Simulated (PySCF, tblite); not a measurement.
# C5H8N2SeSi: geometry, infrared bands and NMR shifts

What infrared bands and NMR shifts should C5H8N2SeSi (`[SiH3]c1n[se]nc1C1CC1`) show?

Programs: tblite 0.8.0 and PySCF 2.14.0, with density-fitted response routines of our own. Each step states its level of theory. These are calculated values for one molecule in the gas phase, unless marked as measured. Atoms count from 0, in the outputs and in this text.

### Step 1. Starting geometry

17 atoms, charge 0, multiplicity 1; geometry from: force field or distance geometry start.

Bonds of the start (Å): Si0–C1 1.89, C1–N2 1.33, N2–Se3 1.94, Se3–N4 1.81, N4–C5 1.33, C5–C6 1.50, C6–C7 1.50, C7–C8 1.51, C5–C1 1.35, C8–C6 1.51, Si0–H9 1.48, Si0–H10 1.48, Si0–H11 1.46, C6–H12 1.10, C7–H13 1.11, C7–H14 1.10, C8–H15 1.10, C8–H16 1.11.

### Step 2. Relaxing the molecule with GFN2-xTB

Job settings and geometry (Å):

```
{"job": {"kind": "relax", "xc": "GFN2-xTB", "basis": "xTB"}, "charge": 0, "multiplicity": 1}
Si     2.073500    -1.220000     0.434700
C      1.515300     0.476400    -0.168900
N      2.397400     1.309300    -0.704800
Se     1.460700     2.938700    -1.197900
N     -0.001100     2.120400    -0.515100
C      0.236700     0.897800    -0.059600
C     -0.853100     0.057800     0.543600
C     -1.616600    -0.855900    -0.363100
C     -2.224900     0.455900     0.065100
H      2.040700    -1.276400     1.910100
H      1.194900    -2.250500    -0.154000
H      3.421700    -1.458400    -0.069100
H     -0.790900    -0.219800     1.607600
H     -2.170200    -1.727200     0.058100
H     -1.372800    -0.916800    -1.432000
H     -2.227300     1.229600    -0.719400
H     -3.091100     0.451200     0.754900
```

The run is started by

```console
$ OMP_NUM_THREADS=1 python probes_run.py task.json out
```

This one command runs all jobs of the session in turn.

Log:

```text
step      E/eV     max force
  0    -693.37250    3.840
  1    -693.70108    1.954
  2    -693.84169    1.023
  3    -693.91152    0.561
  4    -693.93110    0.441
  5    -693.96312    0.430
  6    -693.97584    0.361
  7    -693.98805    0.250
  8    -693.99306    0.182
  9    -693.99693    0.178
 10    -694.00005    0.195
 11    -694.00350    0.169
 12    -694.00680    0.175
 13    -694.00999    0.151
 14    -694.01294    0.128
 15    -694.01597    0.145
 16    -694.01881    0.137
 17    -694.02078    0.105
 18    -694.02198    0.077
 19    -694.02300    0.080
 20    -694.02413    0.108
 21    -694.02515    0.092
 22    -694.02578    0.049
 23    -694.02611    0.041
 24    -694.02635    0.036
 25    -694.02662    0.049
 26    -694.02693    0.051
 27    -694.02729    0.051
 28    -694.02770    0.045
 29    -694.02812    0.041
 30    -694.02846    0.038
 31    -694.02870    0.043
 32    -694.02894    0.038
 33    -694.02925    0.049
 34    -694.02967    0.051
 35    -694.03015    0.048
 36    -694.03061    0.046
 37    -694.03108    0.049
 38    -694.03167    0.053
 39    -694.03237    0.060
 40    -694.03312    0.061
 41    -694.03392    0.068
 42    -694.03498    0.081
 43    -694.03655    0.121
 44    -694.03870    0.154
 45    -694.04110    0.137
 46    -694.04325    0.124
 47    -694.04496    0.092
 48    -694.04649    0.097
 49    -694.04779    0.094
 50    -694.04631    0.138
 51    -694.04920    0.058
 52    -694.04971    0.055
 53    -694.05136    0.089
 54    -694.05210    0.079
 55    -694.05374    0.079
 56    -694.05437    0.062
 57    -694.05516    0.077
 58    -694.05582    0.071
 59    -694.05671    0.074
 60    -694.05787    0.096
 61    -694.05967    0.106
 62    -694.06217    0.144
 63    -694.06502    0.145
 64    -694.06732    0.145
 65    -694.06566    0.224
 66    -694.07048    0.120
 67    -694.07208    0.105
 68    -694.07721    0.133
 69    -694.07908    0.140
 70    -694.08074    0.173
 71    -694.08168    0.096
 72    -694.08314    0.080
 73    -694.08464    0.096
 74    -694.08594    0.109
 75    -694.08743    0.123
 76    -694.08908    0.099
 77    -694.09130    0.095
 78    -694.09290    0.124
 79    -694.09158    0.169
 80    -694.09452    0.073
 81    -694.09508    0.056
 82    -694.09637    0.063
 83    -694.09682    0.060
 84    -694.09777    0.075
 85    -694.09835    0.059
 86    -694.09898    0.057
 87    -694.09959    0.054
 88    -694.10005    0.048
 89    -694.10034    0.052
 90    -694.10052    0.041
 91    -694.10065    0.026
 92    -694.10077    0.020
 93    -694.10087    0.019
 94    -694.10091    0.015
 95    -694.10093    0.012
 96    -694.10096    0.012
 97    -694.10099    0.011
 98    -694.10102    0.010
 99    -694.10103    0.009
```

Relaxation path: (not every step is listed)

```csv
step,energy from step 0 (eV),largest force (eV/Å)
0,0.0000,3.8403
1,-0.3286,1.9542
2,-0.4692,1.0226
3,-0.5390,0.5607
4,-0.5586,0.4413
5,-0.5906,0.4302
6,-0.6033,0.3612
7,-0.6156,0.2501
8,-0.6206,0.1822
16,-0.6463,0.1370
24,-0.6539,0.0364
32,-0.6564,0.0385
40,-0.6606,0.0608
48,-0.6740,0.0974
56,-0.6819,0.0623
64,-0.6948,0.1448
72,-0.7106,0.0800
80,-0.7220,0.0735
88,-0.7276,0.0475
94,-0.7284,0.0154
95,-0.7284,0.0124
96,-0.7285,0.0118
97,-0.7285,0.0106
98,-0.7285,0.0098
99,-0.7285,0.0088
```

Distances of close pairs at the start and the end, largest changes first:

```csv
bond,before (Å),after (Å),change (Å)
N2–Se3,1.943,1.773,-0.170
C1–C5,1.351,1.433,+0.082
Se3–N4,1.809,1.764,-0.045
C5–C6,1.502,1.464,-0.038
C7–H13,1.115,1.079,-0.036
C8–H16,1.107,1.079,-0.028
C8–H15,1.102,1.079,-0.023
C7–C8,1.508,1.488,-0.020
```

The final coordinates are the input of the step that follows.

### Step 3. Vibrational analysis with GFN2-xTB

Job settings and geometry (Å):

```
{"job": {"kind": "ir", "xc": "GFN2-xTB", "basis": "xTB"}, "charge": 0, "multiplicity": 1}
Si     2.331098    -1.071741     0.828149
C      1.591627     0.352989    -0.155680
N      2.404282     1.213979    -0.711806
Se     1.478005     2.450737    -1.581868
N     -0.040349     1.684632    -1.112942
C      0.202921     0.620588    -0.383598
C     -0.888575    -0.208713     0.130788
C     -2.111045    -0.418232    -0.730453
C     -2.204772     0.441009     0.480722
H      1.867914    -0.946206     2.214178
H      1.825402    -2.323701     0.254589
H      3.783389    -0.998959     0.743783
H     -0.557006    -1.037728     0.743874
H     -2.574870    -1.392769    -0.718458
H     -2.111011     0.067622    -1.693943
H     -2.269832     1.508311     0.337499
H     -2.734178     0.070211     1.345254
```

Log:

```text
mode    cm-1     km/mol
  1      43.1      0.08
  2     103.7      0.25
  3     121.9      0.51
  4     127.8      0.01
  5     154.8      1.00
  6     171.7      0.78
  7     333.8      1.86
  8     341.6      5.86
  9     417.5      5.03
 10     451.3     39.22
 11     461.6      7.93
 12     542.0     68.90
 13     554.7     34.18
 14     616.1      6.89
 15     687.5     19.44
 16     724.8     36.94
 17     761.2    233.07
 18     773.0    140.36
 19     777.4    191.30
 20     785.0    328.48
 21     808.4      4.09
 22     865.9      3.63
 23     945.8      0.35
 24     969.3      6.05
 25    1045.8     24.80
 26    1070.5     16.27
 27    1071.8      2.50
 28    1085.7      0.43
 29    1119.3     17.62
 30    1155.4      0.06
 31    1230.4     20.74
 32    1269.7     22.31
 33    1358.6     44.95
 34    1418.7      0.75
 35    1421.6     78.46
 36    1474.2     10.68
 37    1483.4     49.60
 38    2236.1    343.06
 39    2239.4    195.67
 40    2330.3    233.22
 41    3047.9     24.15
 42    3088.5     21.93
 43    3089.0     15.67
 44    3103.6      3.41
 45    3119.8     38.11
```

The strongest bands and the atoms that carry them (share of the mass-weighted mode):

```csv
cm⁻¹,km/mol,atoms
761,233.1,"N4 50 %, N2 15 %"
773,140.4,"H11 51 %, H9 35 %"
777,191.3,"H10 48 %, H9 18 %, H11 18 %"
785,328.5,"H9 34 %, H10 34 %, H11 10 %"
1422,78.5,"C1 28 %, N2 20 %, C5 17 %, C6 14 %"
2236,343.1,"H10 82 %, H9 14 %"
2239,195.7,"H9 83 %, H10 14 %"
2330,233.2,H11 97 %
```

### Step 4. Nuclear shieldings: PBE0/pcSseg-1

Settings changed since step 3:

```diff
@@ -1,2 +1,2 @@
-{"job": {"kind": "ir", "xc": "GFN2-xTB", "basis": "xTB"}, "charge": 0, "multiplicity": 1}
+{"job": {"kind": "nmr", "xc": "PBE0", "basis": "pcSseg-1"}, "charge": 0, "multiplicity": 1}
 Si     2.331098    -1.071741     0.828149
```

Level: GIAO PBE0/pcSseg-1 NMR shielding, non-relativistic, gas phase.

Log:

```text
coarse grid: 69664 points
cycle   1  E = -2994.7093563179  dE =  5.444e-01  |g| = 8.190e-01  |ddm| = 4.307e+00
cycle   2  E = -2994.6592629605  dE =  5.009e-02  |g| = 8.255e-01  |ddm| = 1.221e+00
cycle   3  E = -2994.7577096697  dE = -9.845e-02  |g| = 2.215e-01  |ddm| = 9.238e-01
cycle   4  E = -2994.7685030092  dE = -1.079e-02  |g| = 8.227e-02  |ddm| = 3.246e-01
cycle   5  E = -2994.7702759677  dE = -1.773e-03  |g| = 2.413e-02  |ddm| = 1.038e-01
cycle   6  E = -2994.7703870497  dE = -1.111e-04  |g| = 8.149e-03  |ddm| = 2.482e-02
cycle   7  E = -2994.7704006979  dE = -1.365e-05  |g| = 2.888e-03  |ddm| = 9.919e-03
cycle   8  E = -2994.7704023300  dE = -1.632e-06  |g| = 1.422e-03  |ddm| = 3.622e-03
final grid: 146000 points
cycle   9  E = -2994.7704443117  dE =  2.201e-06  |g| = 3.448e-03  |ddm| = 4.619e-03
cycle  10  E = -2994.7704303292  dE =  1.398e-05  |g| = 8.524e-03  |ddm| = 1.029e-02
cycle  11  E = -2994.7704470260  dE = -1.670e-05  |g| = 2.612e-04  |ddm| = 7.375e-03
cycle  12  E = -2994.7704470418  dE = -1.586e-08  |g| = 4.245e-05  |ddm| = 2.668e-04
cycle  13  E = -2994.7704470422  dE = -3.961e-10  |g| = 1.002e-05  |ddm| = 4.969e-05
converged SCF energy = -2994.7704470422

GIAO shielding tensors (ppm)
atom      isotropic    diamagn.    paramagn.     s11        s22        s33       span
  0 Si     428.999     879.906    -450.907    393.341    437.884    455.772     62.431
  1 C       20.118     253.177    -233.060    -43.653    -11.446    115.452    159.105
  2 N     -198.409     331.088    -529.497   -539.926   -230.465    175.164    715.090
  3 Se     299.818    2999.208   -2699.390   -296.066    464.312    731.208   1027.274
  4 N     -125.575     327.234    -452.809   -403.914   -169.223    196.411    600.326
  5 C        9.525     250.010    -240.485    -51.867    -10.643     91.084    142.951
  6 C      169.976     246.639     -76.663    134.235    159.428    216.265     82.030
  7 C      169.847     252.657     -82.810    133.398    173.350    202.793     69.396
  8 C      170.717     252.816     -82.099    135.794    173.328    203.030     67.236
  9 H       26.925      29.197      -2.272     23.167     26.208     31.401      8.234
 10 H       26.913      29.337      -2.424     22.980     26.568     31.190      8.210
 11 H       26.889      28.137      -1.248     22.529     25.959     32.180      9.651
 12 H       29.322      33.247      -3.925     20.800     28.874     38.291     17.491
 13 H       30.498      30.498       0.000     24.519     26.430     40.545     16.026
 14 H       30.356      31.467      -1.111     23.964     28.907     38.196     14.232
 15 H       30.195      31.450      -1.255     23.674     28.695     38.215     14.540
 16 H       30.493      30.453       0.040     24.461     26.458     40.560     16.098
```

It took 1.7 min on 1 thread of Arm Neoverse V1, shared host; peak memory 0.94 GiB.

Shifts follow as δ = σ(reference) − σ, with reference shieldings (ppm) from runs at the same level and on the same kind of geometry: 1H TMS 31.72, 13C TMS 186.9, 29Si TMS 349.2, 15N NH3 267.7, 77Se Me2Se 1758. The references are single molecules in the gas phase, so shifts against H2O, NH3, PH3, H3PO4 or CFCl3 are not on the usual liquid scales and can be off by tens of ppm. Atoms listed in one row are averaged.

```csv
atoms,environment,σ (ppm),δ (ppm)
C5,substituted aromatic carbon next to a ring nitrogen,9.5,177.4
C1,substituted aromatic carbon next to a ring nitrogen,20.1,166.8
C6,three-membered-ring carbon,170.0,16.9
"C7, C8",three-membered-ring carbon,170.3,16.6
"H9, H10, H11",hydrogen on a silicon bonded to C,26.91,4.81
H12,hydrogen on a three-membered-ring carbon,29.32,2.40
"H14, H15",hydrogen on a three-membered-ring carbon,30.28,1.44
"H13, H16",hydrogen on a three-membered-ring carbon,30.50,1.22
Si0,"silicon bonded to C, 3 H",429.0,-79.8
N2,pyridine-type nitrogen of an azole,-198.4,466.1
N4,pyridine-type nitrogen of an azole,-125.6,393.3
Se3,"selenium bonded to 2 N, in a 5-membered ring",300,1458
```

Charges from the same density, by scheme (e):

```csv
atoms,Mulliken,IAO,Hirshfeld,ESP fit
Si0,0.52,0.61,0.32,0.39
C1,-0.04,-0.19,-0.06,0.04
N2,-0.53,-0.45,-0.20,-0.42
Se3,0.57,0.68,0.27,0.35
N4,-0.58,-0.49,-0.20,-0.40
C5,0.21,0.10,0.05,0.42
C6,-0.31,-0.15,-0.05,-0.39
"C7, C8",-0.16,-0.28,-0.08,-0.26
```

Mayer bond orders: Si0–C1 0.85, C1–N2 1.52, N2–Se3 1.19, Se3–N4 1.18, N4–C5 1.56, C5–C6 1.00, C6–C7 0.94, C7–C8 0.98, C5–C1 1.09, C8–C6 0.94.

Ring of atoms C1, N2, Se3, N4, C5: NICS(0) -12.6, NICS(1) -12.2, NICS(1)zz -29.0 ppm (means of both faces).

Ring of atoms C6, C7, C8: NICS(0) -42.5, NICS(1) -6.9, NICS(1)zz -23.2 ppm (means of both faces).

In rings of three or four atoms NICS is ruled by the nearby σ bonds, so it says little on aromaticity.

### Step 5. Results

```
                                                               quantity                         value
                              strongest single infrared mode (GFN2-xTB)         2236 cm⁻¹, 343 km/mol
                                           zero-point energy (GFN2-xTB)                 72.9 kcal/mol
13C shifts against TMS (PBE0/pcSseg-1, means over atoms taken as alike)  177.4, 166.8, 16.9, 16.6 ppm
 1H shifts against TMS (PBE0/pcSseg-1, means over atoms taken as alike)    4.81, 2.40, 1.44, 1.22 ppm
                                29Si shifts against TMS (PBE0/pcSseg-1)                     -79.8 ppm
                                 15N shifts against NH3 (PBE0/pcSseg-1)              466.1, 393.3 ppm
                              77Se shifts against Me2Se (PBE0/pcSseg-1)                      1458 ppm
```

What this shows: Relaxing lowered the energy by 0.729 eV in 99 steps; the close pair that moved most is N2–Se3, from 1.943 to 1.773 Å. All 45 modes are real, so the xTB geometry is a minimum. Unscaled tight-binding wavenumbers are off by several per cent, some by more. Its intensities can rank the bands wrongly. At PBE0/pcSseg-1: The widest tensor belongs to Se3: span 1027 ppm, with a paramagnetic part of -2699 ppm. NICS(1)zz of -29 ppm above the planar ring from C1 marks a diatropic (aromatic) ring current. Spin-orbit coupling is left out, which matters for shieldings and couplings at and beside the heavy atoms.
